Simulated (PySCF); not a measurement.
# BGeH₆OP: core binding energies at several levels of theory, part 2 of 2

PySCF 2.14.0. Atoms count from 0. The steps go on from the part before.

## (7) Core-electron binding energies: HF, X2C

What the job is given:

```
{"job": {"kind": "xps", "xc": "HF"}, "charge": 0, "multiplicity": 1}
P      1.876480    -0.271695     0.616390
B      0.825878     0.947871    -0.460940
O     -0.515659     0.935786    -0.543268
Ge    -1.703731    -0.190161     0.218334
H      2.943167    -0.423434    -0.313927
H      1.217605    -1.495828     0.289426
H      1.415953     1.846683    -1.027098
H     -1.795193    -1.434111    -0.676859
H     -1.194725    -0.532991     1.627739
H     -3.015502     0.599199     0.248406
```

Method: delta-SCF UKS HF, pcX-2 on the ionised atom, pcseg-1 elsewhere, spin-free X2C.

Output:

```text
ground state, core basis on atom 0 (P), 145 functions
  cycle   1  E = -2536.91599707  |g| = 5.34e-01
  cycle   2  E = -2536.97559298  |g| = 3.46e-01
  cycle   3  E = -2536.99901858  |g| = 6.62e-02
  cycle   4  E = -2537.00080598  |g| = 1.35e-02
  cycle   5  E = -2537.00091702  |g| = 3.83e-03
  cycle   6  E = -2537.00093145  |g| = 1.19e-03
  cycle   7  E = -2537.00093279  |g| = 3.53e-04
  E(ground) = -2537.00093279 Eh
hole in P 1s of atom 0
  cycle   1  E = -2456.85535032  |g| = 4.68e+00
  cycle   2  E = -2457.85027103  |g| = 1.07e+00
  cycle   3  E = -2457.96393383  |g| = 1.04e-01
  cycle   4  E = -2457.96657153  |g| = 3.26e-02
  cycle   5  E = -2457.96697364  |g| = 8.96e-03
  cycle   6  E = -2457.96702423  |g| = 3.13e-03
  cycle   7  E = -2457.96704228  |g| = 1.75e-03
  cycle   8  E = -2457.96705198  |g| = 7.83e-04
  cycle   9  E = -2457.96705403  |g| = 3.08e-04
  E(ion) = -2457.96705403 Eh   <S^2> = 0.7548   hole on atom = 1.000   binding energy = 2150.621 eV
hole in P 2p of atom 0
  cycle   1  E = -2531.63743342  |g| = 1.34e+00
  cycle   2  E = -2531.96649003  |g| = 4.56e-01
  cycle   3  E = -2532.00473274  |g| = 3.72e-02
  cycle   4  E = -2532.00535345  |g| = 2.39e-02
  cycle   5  E = -2532.00564384  |g| = 8.17e-03
  cycle   6  E = -2532.00576683  |g| = 4.60e-03
  cycle   7  E = -2532.00583014  |g| = 2.11e-03
  cycle   8  E = -2532.00584620  |g| = 6.84e-04
  cycle   9  E = -2532.00584748  |g| = 2.31e-04
  E(ion) = -2532.00584748 Eh   <S^2> = 0.7650   hole on atom = 1.002   binding energy = 135.923 eV
  2p3/2 = 135.628 eV   2p1/2 = 136.480 eV
ground state, core basis on atom 1 (B), 134 functions
  cycle   1  E = -2536.90274875  |g| = 2.71e-02
  cycle   2  E = -2536.90287112  |g| = 4.72e-03
  cycle   3  E = -2536.90287833  |g| = 2.34e-03
  cycle   4  E = -2536.90287967  |g| = 6.38e-04
  cycle   5  E = -2536.90287991  |g| = 2.14e-04
  E(ground) = -2536.90287991 Eh
hole in B 1s of atom 1
  cycle   1  E = -2529.26424719  |g| = 1.15e+00
  cycle   2  E = -2529.50431657  |g| = 5.88e-01
  cycle   3  E = -2529.66087408  |g| = 1.48e-01
  cycle   4  E = -2529.67208067  |g| = 3.85e-02
  cycle   5  E = -2529.67323493  |g| = 1.88e-02
  cycle   6  E = -2529.67389918  |g| = 1.05e-02
  cycle   7  E = -2529.67425119  |g| = 6.16e-03
  cycle   8  E = -2529.67440912  |g| = 4.27e-03
  cycle   9  E = -2529.67452553  |g| = 2.49e-03
  cycle  10  E = -2529.67457022  |g| = 1.28e-03
  cycle  11  E = -2529.67458003  |g| = 6.06e-04
  cycle  12  E = -2529.67458202  |g| = 1.80e-04
  E(ion) = -2529.67458202 Eh   <S^2> = 0.8142   hole on atom = 1.000   binding energy = 196.692 eV
ground state, core basis on atom 2 (O), 134 functions
  cycle   1  E = -2536.94041234  |g| = 3.86e-02
  cycle   2  E = -2536.94056278  |g| = 1.14e-02
  cycle   3  E = -2536.94058091  |g| = 6.56e-03
  cycle   4  E = -2536.94058788  |g| = 5.13e-04
  cycle   5  E = -2536.94058802  |g| = 1.69e-04
  E(ground) = -2536.94058802 Eh
hole in O 1s of atom 2
  cycle   1  E = -2516.36207425  |g| = 2.21e+00
  cycle   2  E = -2516.88689523  |g| = 1.20e+00
  cycle   3  E = -2517.19697013  |g| = 1.00e-01
  cycle   4  E = -2517.20002023  |g| = 2.00e-02
  cycle   5  E = -2517.20039991  |g| = 8.98e-03
  cycle   6  E = -2517.20049290  |g| = 2.55e-03
  cycle   7  E = -2517.20050093  |g| = 7.67e-04
  cycle   8  E = -2517.20050164  |g| = 2.26e-04
  E(ion) = -2517.20050164 Eh   <S^2> = 0.7689   hole on atom = 1.000   binding energy = 537.155 eV
```

It took 16 s on 1 thread of Intel Xeon Platinum 8375C at 2.90GHz, shared host; peak memory 0.54 GiB.

Binding energies by hole, beside the orbital energy of the ground state; the difference holds orbital relaxation and, for a density functional, its self-interaction error:

| hole | stands for | environment | ΔSCF (eV; 2p as the shell's mean) | −ε (eV) | ⟨S²⟩ |
| --- | --- | --- | --- | --- | --- |
| P1s on P0 | P0 | phosphorus bonded to B, 2 H | 2150.62 | 2180.9 | 0.755 |
| P2p on P0 | P0 | phosphorus bonded to B, 2 H | 135.91 | 145.9 | 0.765 |
| B1s on B1 | B1 | boron bonded to O, P, H | 196.69 | 207.9 | 0.814 |
| O1s on O2 | O2 | oxygen bonded to B, Ge | 537.16 | 560.0 | 0.769 |

With the spin-orbit splitting: P0 2p3/2 135.63, 2p1/2 136.48 eV. The table gives each 2p level as the mean over the whole 2p shell (two parts 2p3/2, one part 2p1/2), which differs a little from the single hole in the log.

## (8) Core holes by ΔSCF: SCAN, X2C

Same as in step 7 but for these lines:

```diff
@@ -1,2 +1,2 @@
-{"job": {"kind": "xps", "xc": "HF"}, "charge": 0, "multiplicity": 1}
+{"job": {"kind": "xps", "basis": "pcX-1"}, "charge": 0, "multiplicity": 1}
 P      1.876480    -0.271695     0.616390
```

Method: delta-SCF UKS SCAN, pcX-1 on the ionised atom, pcseg-1 elsewhere, spin-free X2C.

Output:

```text
ground state, core basis on atom 0 (P), 125 functions
  cycle   1  E = -2539.78962740  |g| = 6.58e-01
  cycle   2  E = -2539.33657240  |g| = 1.60e+00
  cycle   3  E = -2539.87226518  |g| = 1.41e-01
  cycle   4  E = -2539.87694229  |g| = 5.76e-02
  cycle   5  E = -2539.87781754  |g| = 7.46e-03
  cycle   6  E = -2539.87783132  |g| = 2.51e-03
  cycle   7  E = -2539.87783096  |g| = 7.61e-04
  cycle   8  E = -2539.87783315  |g| = 3.26e-04
  E(ground) = -2540.00359206 Eh
hole in P 1s of atom 0
  cycle   1  E = -2459.73390311  |g| = 4.71e+00
  cycle   2  E = -2459.98414431  |g| = 2.11e+00
  cycle   3  E = -2460.40984806  |g| = 9.37e-01
  cycle   4  E = -2460.73633120  |g| = 5.75e-01
  cycle   5  E = -2460.85261988  |g| = 2.30e-01
  cycle   6  E = -2460.87550593  |g| = 3.97e-02
  cycle   7  E = -2460.87627721  |g| = 1.56e-02
  cycle   8  E = -2460.87642881  |g| = 3.64e-03
  cycle   9  E = -2460.87643312  |g| = 1.26e-03
  cycle  10  E = -2460.87643580  |g| = 1.78e-04
  E(ion) = -2461.00376294 Eh   <S^2> = 0.7519   hole on atom = 1.000   binding energy = 2149.695 eV
hole in P 2p of atom 0
  cycle   1  E = -2534.46820004  |g| = 1.37e+00
  cycle   2  E = -2534.38669344  |g| = 1.15e+00
  cycle   3  E = -2534.76955366  |g| = 4.14e-01
  cycle   4  E = -2534.83168370  |g| = 2.20e-01
  cycle   5  E = -2534.84913295  |g| = 5.23e-02
  cycle   6  E = -2534.85063602  |g| = 1.17e-02
  cycle   7  E = -2534.85071450  |g| = 4.23e-03
  cycle   8  E = -2534.85072588  |g| = 1.41e-03
  cycle   9  E = -2534.85072711  |g| = 7.07e-04
  cycle  10  E = -2534.85072936  |g| = 1.72e-04
  E(ion) = -2534.98847281 Eh   <S^2> = 0.7536   hole on atom = 1.002   binding energy = 136.468 eV
  2p3/2 = 136.250 eV   2p1/2 = 137.138 eV
ground state, core basis on atom 1 (B), 113 functions
  cycle   1  E = -2539.76104029  |g| = 4.42e-02
  cycle   2  E = -2539.76085419  |g| = 4.54e-02
  cycle   3  E = -2539.76152899  |g| = 1.36e-02
  cycle   4  E = -2539.76156858  |g| = 6.19e-03
  cycle   5  E = -2539.76157370  |g| = 9.89e-04
  cycle   6  E = -2539.76157551  |g| = 2.31e-04
  E(ground) = -2539.91920505 Eh
hole in B 1s of atom 1
  cycle   1  E = -2532.12775127  |g| = 1.17e+00
  cycle   2  E = -2530.55498108  |g| = 1.84e+00
  cycle   3  E = -2532.34710580  |g| = 5.33e-01
  cycle   4  E = -2532.42398218  |g| = 4.83e-01
  cycle   5  E = -2532.53601898  |g| = 1.43e-01
  cycle   6  E = -2532.54352652  |g| = 4.11e-02
  cycle   7  E = -2532.54459440  |g| = 1.34e-02
  cycle   8  E = -2532.54477212  |g| = 4.87e-03
  cycle   9  E = -2532.54480108  |g| = 2.13e-03
  cycle  10  E = -2532.54481284  |g| = 1.22e-03
  cycle  11  E = -2532.54481506  |g| = 2.86e-04
  E(ion) = -2532.70338120 Eh   <S^2> = 0.8044   hole on atom = 1.000   binding energy = 196.353 eV
ground state, core basis on atom 2 (O), 113 functions
  cycle   1  E = -2539.76689451  |g| = 2.82e-02
  cycle   2  E = -2539.76665384  |g| = 4.17e-02
  cycle   3  E = -2539.76693558  |g| = 1.17e-02
  cycle   4  E = -2539.76696140  |g| = 1.71e-03
  cycle   5  E = -2539.76696249  |g| = 2.84e-04
  E(ground) = -2539.92031104 Eh
hole in O 1s of atom 2
  cycle   1  E = -2519.15075803  |g| = 2.23e+00
  cycle   2  E = -2518.26547298  |g| = 2.33e+00
  cycle   3  E = -2519.80325480  |g| = 5.53e-01
  cycle   4  E = -2519.79069404  |g| = 4.88e-01
  cycle   5  E = -2519.98363374  |g| = 8.36e-02
  cycle   6  E = -2519.98781635  |g| = 2.19e-02
  cycle   7  E = -2519.98808483  |g| = 6.33e-03
  cycle   8  E = -2519.98811447  |g| = 1.30e-03
  cycle   9  E = -2519.98811501  |g| = 4.16e-04
  E(ion) = -2520.14314757 Eh   <S^2> = 0.7623   hole on atom = 1.000   binding energy = 538.164 eV
```

Run time: 18 s. Hardware: 1 thread of Intel Xeon Platinum 8375C at 2.90GHz, shared host; peak memory 0.54 GiB.

Binding energies by hole, beside the orbital energy of the ground state; the difference holds orbital relaxation and, for a density functional, its self-interaction error:

```csv
hole,stands for,environment,ΔSCF (eV; 2p as the shell's mean),−ε (eV),⟨S²⟩
P1s on P0,P0,"phosphorus bonded to B, 2 H",2149.69,2092.3,0.752
P2p on P0,P0,"phosphorus bonded to B, 2 H",136.55,125.4,0.754
B1s on B1,B1,"boron bonded to O, P, H",196.35,180.8,0.804
O1s on O2,O2,"oxygen bonded to B, Ge",538.16,516.9,0.762
```

With the spin-orbit splitting: P0 2p3/2 136.25, 2p1/2 137.14 eV. The table gives each 2p level as the mean over the whole 2p shell (two parts 2p3/2, one part 2p1/2), which differs a little from the single hole in the log.

## (9) Core holes by ΔSCF: SCAN, X2C

Same as in step 8 but for these lines:

```diff
@@ -1,2 +1,2 @@
-{"job": {"kind": "xps", "basis": "pcX-1"}, "charge": 0, "multiplicity": 1}
+{"job": {"kind": "xps", "basis": "def2-TZVP"}, "charge": 0, "multiplicity": 1}
 P      1.876480    -0.271695     0.616390
```

Level: delta-SCF UKS SCAN, def2-TZVP on the ionised atom, pcseg-1 elsewhere, spin-free X2C.

Output:

```text
ground state, core basis on atom 0 (P), 122 functions
  cycle   1  E = -2539.70953419  |g| = 6.57e-01
  cycle   2  E = -2539.24936842  |g| = 1.61e+00
  cycle   3  E = -2539.79302148  |g| = 1.43e-01
  cycle   4  E = -2539.79788070  |g| = 5.67e-02
  cycle   5  E = -2539.79874911  |g| = 8.81e-03
  cycle   6  E = -2539.79876998  |g| = 3.37e-03
  cycle   7  E = -2539.79877535  |g| = 5.07e-04
  cycle   8  E = -2539.79877777  |g| = 2.25e-04
  E(ground) = -2539.92604452 Eh
hole in P 1s of atom 0
  cycle   1  E = -2459.63323039  |g| = 3.19e+00
  cycle   2  E = -2459.34866147  |g| = 1.91e+00
  cycle   3  E = -2459.96194740  |g| = 1.05e+00
  cycle   4  E = -2460.56814459  |g| = 4.30e-01
  cycle   5  E = -2460.62211875  |g| = 2.46e-01
  cycle   6  E = -2460.64744068  |g| = 5.47e-02
  cycle   7  E = -2460.64913146  |g| = 1.69e-02
  cycle   8  E = -2460.64928222  |g| = 4.27e-03
  cycle   9  E = -2460.64929666  |g| = 1.36e-03
  cycle  10  E = -2460.64929553  |g| = 3.54e-04
  E(ion) = -2460.77792483 Eh   <S^2> = 0.7518   hole on atom = 1.000   binding energy = 2153.730 eV
hole in P 2p of atom 0
  cycle   1  E = -2534.38449026  |g| = 1.32e+00
  cycle   2  E = -2534.19437785  |g| = 1.14e+00
  cycle   3  E = -2534.63485354  |g| = 5.09e-01
  cycle   4  E = -2534.74248682  |g| = 2.21e-01
  cycle   5  E = -2534.76030244  |g| = 5.71e-02
  cycle   6  E = -2534.76210695  |g| = 1.53e-02
  cycle   7  E = -2534.76224786  |g| = 3.93e-03
  cycle   8  E = -2534.76225735  |g| = 1.84e-03
  cycle   9  E = -2534.76226095  |g| = 7.21e-04
  cycle  10  E = -2534.76226133  |g| = 2.64e-04
  E(ion) = -2534.90256739 Eh   <S^2> = 0.7536   hole on atom = 1.002   binding energy = 136.696 eV
  2p3/2 = 136.481 eV   2p1/2 = 137.356 eV
ground state, core basis on atom 1 (B), 120 functions
  cycle   1  E = -2539.77724238  |g| = 4.31e-02
  cycle   2  E = -2539.77694940  |g| = 4.97e-02
  cycle   3  E = -2539.77769437  |g| = 1.59e-02
  cycle   4  E = -2539.77774025  |g| = 4.38e-03
  cycle   5  E = -2539.77774579  |g| = 4.78e-04
  E(ground) = -2539.93522788 Eh
hole in B 1s of atom 1
  cycle   1  E = -2532.14236643  |g| = 1.14e+00
  cycle   2  E = -2530.63963529  |g| = 1.70e+00
  cycle   3  E = -2532.31595811  |g| = 5.70e-01
  cycle   4  E = -2532.47315030  |g| = 3.94e-01
  cycle   5  E = -2532.53309186  |g| = 1.86e-01
  cycle   6  E = -2532.54680489  |g| = 3.45e-02
  cycle   7  E = -2532.54764389  |g| = 1.14e-02
  cycle   8  E = -2532.54778054  |g| = 4.14e-03
  cycle   9  E = -2532.54780983  |g| = 2.16e-03
  cycle  10  E = -2532.54782251  |g| = 1.21e-03
  cycle  11  E = -2532.54782744  |g| = 3.85e-04
  E(ion) = -2532.70687183 Eh   <S^2> = 0.7955   hole on atom = 1.000   binding energy = 196.694 eV
ground state, core basis on atom 2 (O), 120 functions
  cycle   1  E = -2539.80911418  |g| = 7.65e-02
  cycle   2  E = -2539.80450482  |g| = 1.74e-01
  cycle   3  E = -2539.81012244  |g| = 9.04e-03
  cycle   4  E = -2539.81013996  |g| = 3.36e-03
  cycle   5  E = -2539.81014440  |g| = 7.44e-04
  cycle   6  E = -2539.81014337  |g| = 1.39e-04
  E(ground) = -2539.96326996 Eh
hole in O 1s of atom 2
  cycle   1  E = -2519.19163063  |g| = 2.15e+00
  cycle   2  E = -2518.33805299  |g| = 2.11e+00
  cycle   3  E = -2519.78444662  |g| = 6.15e-01
  cycle   4  E = -2519.85419806  |g| = 4.37e-01
  cycle   5  E = -2520.00516092  |g| = 1.04e-01
  cycle   6  E = -2520.01179696  |g| = 1.82e-02
  cycle   7  E = -2520.01197739  |g| = 7.08e-03
  cycle   8  E = -2520.01201422  |g| = 1.23e-03
  cycle   9  E = -2520.01201455  |g| = 4.36e-04
  E(ion) = -2520.16658443 Eh   <S^2> = 0.7619   hole on atom = 1.000   binding energy = 538.695 eV
```

It took 22 s on 1 thread of Intel Xeon Platinum 8375C at 2.90GHz, shared host; peak memory 0.54 GiB.

The holes in one table. −ε is the ground-state orbital energy:

```
     hole  stands for                  environment  ΔSCF (eV; 2p as the shell's mean)  −ε (eV)   ⟨S²⟩
P1s on P0          P0  phosphorus bonded to B, 2 H                            2153.73   2093.4  0.752
P2p on P0          P0  phosphorus bonded to B, 2 H                             136.77    125.5  0.754
B1s on B1          B1      boron bonded to O, P, H                             196.69    180.8  0.796
O1s on O2          O2       oxygen bonded to B, Ge                             538.70    517.0  0.762
```

With the spin-orbit splitting: P0 2p3/2 136.48, 2p1/2 137.36 eV. The table gives each 2p level as the mean over the whole 2p shell (two parts 2p3/2, one part 2p1/2), which differs a little from the single hole in the log.

## (10) Core-electron binding energies: SCAN, non-relativistic

Same as in step 9 but for these lines:

```diff
@@ -1,2 +1,2 @@
-{"job": {"kind": "xps", "basis": "def2-TZVP"}, "charge": 0, "multiplicity": 1}
+{"job": {"kind": "xps", "x2c": false}, "charge": 0, "multiplicity": 1}
 P      1.876480    -0.271695     0.616390
```

Method: delta-SCF UKS SCAN, pcX-2 on the ionised atom, pcseg-1 elsewhere, non-relativistic.

Output:

```text
ground state, core basis on atom 0 (P), 145 functions
  cycle   1  E = -2521.69652141  |g| = 7.50e-01
  cycle   2  E = -2521.24821856  |g| = 1.60e+00
  cycle   3  E = -2521.77758551  |g| = 2.20e-01
  cycle   4  E = -2521.78718567  |g| = 8.81e-02
  cycle   5  E = -2521.78934092  |g| = 1.18e-02
  cycle   6  E = -2521.78936341  |g| = 3.65e-03
  cycle   7  E = -2521.78936925  |g| = 8.97e-04
  cycle   8  E = -2521.78936988  |g| = 1.61e-04
  E(ground) = -2521.91509847 Eh
hole in P 1s of atom 0
  cycle   1  E = -2441.86805989  |g| = 4.68e+00
  cycle   2  E = -2441.82736440  |g| = 2.23e+00
  cycle   3  E = -2442.23526262  |g| = 1.15e+00
  cycle   4  E = -2442.85330883  |g| = 5.91e-01
  cycle   5  E = -2442.96664867  |g| = 3.01e-01
  cycle   6  E = -2443.00283587  |g| = 6.95e-02
  cycle   7  E = -2443.00510766  |g| = 2.67e-02
  cycle   8  E = -2443.00549922  |g| = 5.70e-03
  cycle   9  E = -2443.00551413  |g| = 2.33e-03
  cycle  10  E = -2443.00551767  |g| = 3.26e-04
  E(ion) = -2443.13122689 Eh   <S^2> = 0.7520   hole on atom = 1.000   binding energy = 2143.818 eV
hole in P 2p of atom 0
  cycle   1  E = -2516.38006679  |g| = 1.37e+00
  cycle   2  E = -2516.21918937  |g| = 1.21e+00
  cycle   3  E = -2516.66213228  |g| = 4.65e-01
  cycle   4  E = -2516.74254350  |g| = 2.39e-01
  cycle   5  E = -2516.76266833  |g| = 6.20e-02
  cycle   6  E = -2516.76464518  |g| = 1.66e-02
  cycle   7  E = -2516.76478148  |g| = 5.84e-03
  cycle   8  E = -2516.76480150  |g| = 1.74e-03
  cycle   9  E = -2516.76480219  |g| = 8.42e-04
  cycle  10  E = -2516.76480349  |g| = 2.34e-04
  E(ion) = -2516.90248031 Eh   <S^2> = 0.7538   hole on atom = 1.002   binding energy = 136.400 eV
  2p3/2 = 136.180 eV   2p1/2 = 137.061 eV
ground state, core basis on atom 1 (B), 134 functions
  cycle   1  E = -2521.75421202  |g| = 4.87e-02
  cycle   2  E = -2521.75391825  |g| = 4.94e-02
  cycle   3  E = -2521.75452405  |g| = 2.19e-02
  cycle   4  E = -2521.75459950  |g| = 9.49e-03
  cycle   5  E = -2521.75462099  |g| = 7.38e-04
  cycle   6  E = -2521.75462216  |g| = 2.08e-04
  E(ground) = -2521.91111516 Eh
hole in B 1s of atom 1
  cycle   1  E = -2514.11949031  |g| = 1.17e+00
  cycle   2  E = -2512.51590495  |g| = 1.88e+00
  cycle   3  E = -2514.35587749  |g| = 5.13e-01
  cycle   4  E = -2514.40696731  |g| = 4.93e-01
  cycle   5  E = -2514.53079718  |g| = 1.41e-01
  cycle   6  E = -2514.53791093  |g| = 4.47e-02
  cycle   7  E = -2514.53905829  |g| = 1.44e-02
  cycle   8  E = -2514.53925135  |g| = 4.89e-03
  cycle   9  E = -2514.53927786  |g| = 2.16e-03
  cycle  10  E = -2514.53929086  |g| = 1.33e-03
  cycle  11  E = -2514.53929413  |g| = 3.42e-04
  E(ion) = -2514.69637652 Eh   <S^2> = 0.8072   hole on atom = 1.000   binding energy = 196.323 eV
ground state, core basis on atom 2 (O), 134 functions
  cycle   1  E = -2521.78966619  |g| = 8.57e-02
  cycle   2  E = -2521.78556454  |g| = 1.65e-01
  cycle   3  E = -2521.79053140  |g| = 1.87e-02
  cycle   4  E = -2521.79058653  |g| = 6.83e-03
  cycle   5  E = -2521.79060212  |g| = 1.29e-03
  cycle   6  E = -2521.79060180  |g| = 1.78e-04
  E(ground) = -2521.94204298 Eh
hole in O 1s of atom 2
  cycle   1  E = -2501.18714194  |g| = 2.23e+00
  cycle   2  E = -2500.30015805  |g| = 2.35e+00
  cycle   3  E = -2501.85225818  |g| = 5.43e-01
  cycle   4  E = -2501.81722687  |g| = 5.09e-01
  cycle   5  E = -2502.02738501  |g| = 8.27e-02
  cycle   6  E = -2502.03144784  |g| = 2.31e-02
  cycle   7  E = -2502.03175386  |g| = 6.41e-03
  cycle   8  E = -2502.03178122  |g| = 1.32e-03
  cycle   9  E = -2502.03178193  |g| = 4.18e-04
  E(ion) = -2502.18435713 Eh   <S^2> = 0.7626   hole on atom = 1.000   binding energy = 537.634 eV
```

Run time: 22 s. Hardware: 1 thread of Intel Xeon Platinum 8375C at 2.90GHz, shared host; peak memory 0.54 GiB.

The holes in one table. −ε is the ground-state orbital energy:

| hole | stands for | environment | ΔSCF (eV; 2p as the shell's mean) | −ε (eV) | ⟨S²⟩ |
| --- | --- | --- | --- | --- | --- |
| P1s on P0 | P0 | phosphorus bonded to B, 2 H | 2143.82 | 2086.8 | 0.752 |
| P2p on P0 | P0 | phosphorus bonded to B, 2 H | 136.47 | 125.4 | 0.754 |
| B1s on B1 | B1 | boron bonded to O, P, H | 196.32 | 180.9 | 0.807 |
| O1s on O2 | O2 | oxygen bonded to B, Ge | 537.63 | 516.7 | 0.763 |

With the spin-orbit splitting: P0 2p3/2 136.18, 2p1/2 137.06 eV. The table gives each 2p level as the mean over the whole 2p shell (two parts 2p3/2, one part 2p1/2), which differs a little from the single hole in the log.

## (11) Summary of results

What follows sums up all 2 parts.

| quantity | value |
| --- | --- |
| point group | C1 |
| rotational constants (main isotopes) | 8.46, 1.51, 1.31 GHz |
| P1s binding energies, SCAN/pcX-2 | P0 2149.66 eV |
| P2p binding energies, SCAN/pcX-2 | P0 136.42 eV |
| B1s binding energies, SCAN/pcX-2 | B1 196.35 eV |
| O1s binding energies, SCAN/pcX-2 | O2 538.00 eV |
| P1s binding energies, B3LYP/pcX-2 | P0 2147.93 eV |
| P2p binding energies, B3LYP/pcX-2 | P0 136.26 eV |
| B1s binding energies, B3LYP/pcX-2 | B1 196.65 eV |
| O1s binding energies, B3LYP/pcX-2 | O2 537.73 eV |
| P1s binding energies, PBE0/pcX-2 | P0 2147.20 eV |
| P2p binding energies, PBE0/pcX-2 | P0 136.01 eV |
| B1s binding energies, PBE0/pcX-2 | B1 196.03 eV |
| O1s binding energies, PBE0/pcX-2 | O2 537.27 eV |
| P1s binding energies, PBE/pcX-2 | P0 2145.94 eV |
| P2p binding energies, PBE/pcX-2 | P0 135.64 eV |
| B1s binding energies, PBE/pcX-2 | B1 195.48 eV |
| O1s binding energies, PBE/pcX-2 | O2 537.03 eV |
| P1s binding energies, HF/pcX-2 | P0 2150.62 eV |
| P2p binding energies, HF/pcX-2 | P0 135.91 eV |
| B1s binding energies, HF/pcX-2 | B1 196.69 eV |
| O1s binding energies, HF/pcX-2 | O2 537.16 eV |
| P1s binding energies, SCAN/pcX-1 | P0 2149.69 eV |
| P2p binding energies, SCAN/pcX-1 | P0 136.55 eV |
| B1s binding energies, SCAN/pcX-1 | B1 196.35 eV |
| O1s binding energies, SCAN/pcX-1 | O2 538.16 eV |
| P1s binding energies, SCAN/def2-TZVP | P0 2153.73 eV |
| P2p binding energies, SCAN/def2-TZVP | P0 136.77 eV |
| B1s binding energies, SCAN/def2-TZVP | B1 196.69 eV |
| O1s binding energies, SCAN/def2-TZVP | O2 538.70 eV |
| P1s binding energies, SCAN/pcX-2, non-relativistic | P0 2143.82 eV |
| P2p binding energies, SCAN/pcX-2, non-relativistic | P0 136.47 eV |
| B1s binding energies, SCAN/pcX-2, non-relativistic | B1 196.32 eV |
| O1s binding energies, SCAN/pcX-2, non-relativistic | O2 537.63 eV |

Single values in the summary come from the first sound run of each kind (SCAN/pcX-2), which need not be the best level. The start of the PBE0/def2-SVP relaxation was shaken at random by about 0.01 Å, so part of the energy gained, and of the first lengths quoted, undoes that. The optimisation took 6 steps and gained 0.236 eV; among the close pairs (by a distance rule), O2–Ge3 changed most, from 1.717 to 1.805 Å.
